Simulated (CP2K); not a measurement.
# Si2H3SClO (SMILES S[SiH]1O[SiH]1Cl): IPEA1-xTB

Aim: the vertical electron affinity of Si2H3SClO at IPEA1-xTB, from 2 runs. 

The calculation is run with CP2K 2026.2.

1 further run of the same task is left out (it didn't finish).

## (1) Starting point

Si2H3SClO has 8 atoms, charge 0, and is taken as a singlet. SMILES: `S[SiH]1O[SiH]1Cl`. Geometry: relaxed at GFN2-xTB. This is one conformer, not always the lowest.

Bond lengths: S1–Si2 2.140 Å, Si2–O3 1.734 Å, Si2–Si4 2.239 Å, O3–Si4 1.671 Å, Si4–Cl5 1.993 Å, S1–H6 1.324 Å, Si2–H7 1.452 Å, Si4–H8 1.447 Å. Some angles: S1–Si2–O3 107.1°, S1–Si2–Si4 120.9°, O3–Si2–Si4 47.7°, Si2–O3–Si4 82.2°, Si2–Si4–O3 50.1°, Si2–Si4–Cl5 121.5°, O3–Si4–Cl5 112.0°, S1–Si2–H7 110.8°, O3–Si2–H7 106.6°, Si4–Si2–H7 126.7°.

## (2) Energy and forces at IPEA1-xTB

calc.inp reads:

```
&global
  project_name calc
  run_type ENERGY_FORCE
  print_level MEDIUM
&end

&force_eval
  method QUICKSTEP
  &dft
    &qs
      method XTB
      eps_default 1.0E-10
      &xtb
        gfn_type TBLITE
        &tblite
          method IPEA1
        &end
        check_atomic_charges F
      &end
    &end
    ! no periodic images
    &poisson
      periodic NONE
      poisson_solver ANALYTIC
    &end
    ! self-consistent field
    &scf
      scf_guess ATOMIC
      eps_scf 1.0E-07
      max_scf 150
      added_mos 2
      &diagonalization
        algorithm STANDARD
      &end
      &mixing
        method DIRECT_P_MIXING
        alpha 0.4
      &end
    &end
    &print
      &moments
        periodic F
        reference COM
        max_moment 1
      &end
      &mo ON
        energies T
        occupation_numbers T
        ndigits 6
        &each
          qs_scf 0
        &end
        add_last NUMERIC
      &end
      &hirshfeld OFF
      &end
    &end
  &end
  ! structure
  &subsys
    &cell
      abc 16.4 16.1 16.4
      periodic NONE
    &end
    &coord
      S     -2.174150    -0.181320     1.270940
      Si    -0.776100     0.623250    -0.134870
      O      0.811520     0.312720     0.490330
      Si     0.929930    -0.611120    -0.896580
      Cl     2.264740     0.132390    -2.176720
      H     -1.291970    -0.337770     2.245290
      H     -0.911500     2.065690    -0.227450
      H      1.147530    -2.003850    -0.570950
    &end
    &topology
      &center_coordinates
      &end
    &end
  &end
  ! extra output
  &print
    &forces ON
    &end
  &end
&end
```

Launch:

```console
$ OMP_NUM_THREADS=1 cp2k.psmp -i calc.inp -o calc.out
```

Standard output, shortened:

```text
CP2K| version string:                                       CP2K version 2026.2
[...]
 GLOBAL| Method name                                                        CP2K
[...]
 GLOBAL| Run type                                                   ENERGY_FORCE
[...]
                             - Atoms:                                          8
[...]
                             - Spherical basis functions:                     47
[...]
 Number of electrons:                                                         30
[...]
  *** SCF run converged in    19 steps ***
[...]
  Fermi energy:                                                -0.28646798334368
[...]
 TB_DIPOLE| Moment [Debye]         -0.56813397      -0.67170991      -0.71598484
 TB_DIPOLE| Derivative [a.u.]       0.00000000       0.00000000       0.00000000
[...]
 ENERGY| Total FORCE_EVAL ( QS ) energy [hartree]            -18.568886719821013
 FORCES| Atomic forces [hartree/bohr]
 FORCES|   Atom     x               y               z               |f|
 FORCES|      1  1.31279777E-02  8.59697247E-03 -7.26822740E-03   1.72938967E-02
 FORCES|      2  2.21960481E-03 -6.58963060E-04  2.49306148E-02   2.50378999E-02
 FORCES|      3 -1.27750118E-02 -1.38526547E-03 -1.02817939E-02   1.64570706E-02
 FORCES|      4  6.82091871E-03  3.64011760E-03 -1.13898981E-04   7.73229340E-03
 FORCES|      5 -4.76312625E-03 -9.98829244E-03  6.48613202E-03   1.28266623E-02
 FORCES|      6 -4.23582266E-03  7.70541707E-04 -6.14182117E-03   7.50052634E-03
 FORCES|      7 -1.80334103E-03 -1.25038253E-02 -1.25051028E-03   1.26949385E-02
 FORCES|      8  1.40880044E-03  1.15287145E-02 -6.36049500E-03   1.32420495E-02
 FORCES| Sum     2.77555756E-17  1.30104261E-16  7.71951947E-17
 FORCES| Total atomic force                                       1.53806985E-16
[...]
```

Wall time 0.3 s (1 thread of Arm Neoverse V1, shared host).

## (3) The doublet anion

run.inp reads:

```
&GLOBAL
  PROJECT_NAME run
  RUN_TYPE ENERGY_FORCE
  PRINT_LEVEL MEDIUM
&END GLOBAL

&FORCE_EVAL
  METHOD Quickstep
  &DFT
    CHARGE -1
    MULTIPLICITY 2
    UNRESTRICTED_KOHN_SHAM T
    &QS
      METHOD XTB
      EPS_DEFAULT 1.0E-10
      &XTB
        GFN_TYPE TBLITE
        &TBLITE
          METHOD IPEA1
        &END TBLITE
        CHECK_ATOMIC_CHARGES F
      &END XTB
    &END QS
    &POISSON
      PERIODIC NONE
      POISSON_SOLVER ANALYTIC
    &END POISSON
    &SCF
      SCF_GUESS ATOMIC
      EPS_SCF 1.0E-07
      MAX_SCF 150
      ADDED_MOS 4
      &DIAGONALIZATION
        ALGORITHM STANDARD
      &END DIAGONALIZATION
      &MIXING
        METHOD DIRECT_P_MIXING
        ALPHA 0.4
      &END MIXING
      &SMEAR ON
        METHOD FERMI_DIRAC
        ELECTRONIC_TEMPERATURE [K] 300
      &END SMEAR
    &END SCF
    &PRINT
      &MOMENTS
        PERIODIC F
        REFERENCE COM
        MAX_MOMENT 1
      &END MOMENTS
      &MO ON
        ENERGIES T
        OCCUPATION_NUMBERS T
        NDIGITS 6
        &EACH
          QS_SCF 0
        &END EACH
        ADD_LAST NUMERIC
      &END MO
      &HIRSHFELD OFF
      &END HIRSHFELD
    &END PRINT
  &END DFT
  &SUBSYS
    &CELL
      ABC 16.4 16.1 16.4
      PERIODIC NONE
    &END CELL
    &COORD
      S     -2.174150    -0.181320     1.270940
      Si    -0.776100     0.623250    -0.134870
      O      0.811520     0.312720     0.490330
      Si     0.929930    -0.611120    -0.896580
      Cl     2.264740     0.132390    -2.176720
      H     -1.291970    -0.337770     2.245290
      H     -0.911500     2.065690    -0.227450
      H      1.147530    -2.003850    -0.570950
    &END COORD
    &TOPOLOGY
      &CENTER_COORDINATES
      &END CENTER_COORDINATES
    &END TOPOLOGY
  &END SUBSYS
  &PRINT
    &FORCES ON
    &END FORCES
  &END PRINT
&END FORCE_EVAL
```

Launch:

```console
$ OMP_NUM_THREADS=1 cp2k.psmp run.inp > run.out
```

Standard output, shortened:

```text
CP2K| version string:                                       CP2K version 2026.2
[...]
 GLOBAL| Method name                                                        CP2K
[...]
 GLOBAL| Run type                                                   ENERGY_FORCE
[...]
                             - Atoms:                                          8
[...]
                             - Spherical basis functions:                     47
[...]
 Number of electrons:                                                         16
[...]
  *** SCF run converged in    20 steps ***
[...]
  Fermi energy:                                                -0.10478156116053
[...]
 TB_DIPOLE| Moment [Debye]          0.32446403      -0.78530307      -0.98728983
 TB_DIPOLE| Derivative [a.u.]       0.00000000       0.00000000       0.00000000
[...]
 ENERGY| Total FORCE_EVAL ( QS ) energy [hartree]            -18.749425522729378
 FORCES| Atomic forces [hartree/bohr]
 FORCES|   Atom     x               y               z               |f|
 FORCES|      1  1.43013463E-02  5.18642723E-03  8.00387684E-04   1.52337833E-02
 FORCES|      2 -2.57782355E-02  1.45884960E-02 -8.65823092E-03   3.08594654E-02
 FORCES|      3 -3.26925715E-03 -1.17486753E-03 -6.22122215E-03   7.12544463E-03
 FORCES|      4 -1.68193756E-02 -2.55850643E-02 -5.10801077E-03   3.10415638E-02
 FORCES|      5  1.33221698E-02  3.57238362E-04 -4.14823146E-04   1.33334131E-02
 FORCES|      6 -5.00107560E-03 -2.37298003E-05  3.31130396E-04   5.01208216E-03
 FORCES|      7  5.26007329E-03 -3.76342325E-03  1.57790635E-02   1.70531689E-02
 FORCES|      8  1.79843544E-02  1.04149232E-02  3.49170539E-03   2.10736716E-02
 FORCES| Sum     9.02056208E-17 -1.07552856E-16 -1.33573708E-16
 FORCES| Total atomic force                                       1.93769466E-16
[...]
```

It took 0.32 s on 1 thread of Arm Neoverse V1, shared host.

## (4) Results

Level: IPEA1-xTB.

| quantity | value |
| --- | --- |
| singlet Si2H3SClO: total energy | -18.56889 Eh |
| singlet Si2H3SClO: dipole moment (from atomic charges alone) | 1.13 D |
| singlet Si2H3SClO: HOMO energy | -10.46 eV |
| singlet Si2H3SClO: LUMO energy | -6.90 eV |
| singlet Si2H3SClO: HOMO–LUMO gap | 3.56 eV |
| singlet Si2H3SClO: largest force on an atom | 1.288 eV/Å |
| doublet anion: total energy | -18.74943 Eh |
| doublet anion: HOMO energy (highest over α and β) | -3.00 eV |
| doublet anion: LUMO energy (lowest over α and β) | -2.71 eV |
| doublet anion: largest force on an atom | 1.596 eV/Å |
| vertical electron affinity (to the doublet anion) | 4.913 eV |

In words: At fixed nuclei the extra electron is bound by 4.91 eV (113 kcal/mol). The largest force (singlet Si2H3SClO) is 1.29 eV/Å: the shape isn't a stationary point for this species at this level. A minimal valence basis can't be trusted even for the sign of an electron affinity. xTB total energies overstate such differences by several eV unless an empirical shift is taken off; none is applied here. The dipole (singlet Si2H3SClO) comes from point charges on the atoms alone, without atomic dipoles, so it is partial.
